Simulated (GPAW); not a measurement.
GaB:

```
CELL_PARAMETERS angstrom
2.71824 0.00000 0.00000
0.00000 2.71824 0.00000
0.00000 0.00000 3.23621
ATOMIC_POSITIONS crystal
Ga 0.50000 0.50000 0.50000
B 0.00000 0.00000 0.00000
```

The cell was built by a generator and needn't be a form met in nature.

| Item | Value |
| --- | --- |
| Program | GPAW 26.7.0 |
| Task | relaxation of cell and atoms |
| Functional | BLYP |
| Potentials or basis | PAW data sets generated in the run's folder for this functional |
| Cutoff | 800 eV |
| Basis | pw |
| k mesh | 10 × 10 × 8 |
| Occupations | fermi-dirac, width 0.05 eV |
| Spin | no spin polarisation |

At the start: pressure 8.9 GPa; volume 11.96 Å³/atom.

How do energy, volume and symmetry change on relaxing?

Over 17 steps the energy falls by 43.8 meV/atom and the volume is 13.16 Å³/atom (+10.1 %); space group P4/mmm (No. 123, to 0.05 Å).

Step by step:
| step | energy change (eV) | largest force (eV/Å) | pressure (GPa) | volume (Å³) |
| --- | --- | --- | --- | --- |
| 1 | 0.0000 | 0.0000 | 8.89 | 23.91 |
| 2 | -0.0177 | 0.0000 | 7.31 | 24.25 |
| 3 | -0.0647 | 0.0000 | 0.87 | 26.08 |
| 4 | -0.0664 | 0.0000 | -0.03 | 26.41 |
| 5 | -0.0668 | 0.0000 | -0.25 | 26.49 |
| 6 | -0.0676 | 0.0000 | -0.53 | 26.62 |
| 7 | -0.0707 | 0.0000 | -0.71 | 26.75 |
| 8 | -0.0404 | 0.0000 | -0.51 | 27.30 |
| 9 | -0.0449 | 0.0000 | -3.13 | 27.92 |
| 10 | -0.0607 | 0.0000 | -2.18 | 27.56 |
| 11 | -0.0618 | 0.0000 | -1.19 | 26.97 |
| 12 | -0.0695 | 0.0000 | -0.80 | 26.67 |
| 13 | -0.0015 | 0.0000 | 2.01 | 26.30 |
| 14 | -0.0774 | 0.0000 | -0.01 | 26.31 |
| 15 | -0.0866 | 0.0000 | -0.78 | 26.61 |
| 16 | -0.0802 | 0.0000 | 1.11 | 26.06 |
| 17 | -0.0877 | 0.0000 | 0.00 | 26.32 |

Final structure:
```
Ga B
1.0
     3.26745    0.00000    0.00000
     0.00000    3.26745    0.00000
     0.00000    0.00000    2.46569
Ga B
1 1
Cartesian
  1.6337 1.6337 1.2328
  0.0000 0.0000 0.0000
```

Caveat: the real-space grid changes only in steps as the cell moves.

Timing: the BLYP cell relaxation behind this (2 atoms in its input) took 2.7 min of wall time on one thread of Intel Xeon 6975P-C (Granite Rapids). The host was shared with other jobs.
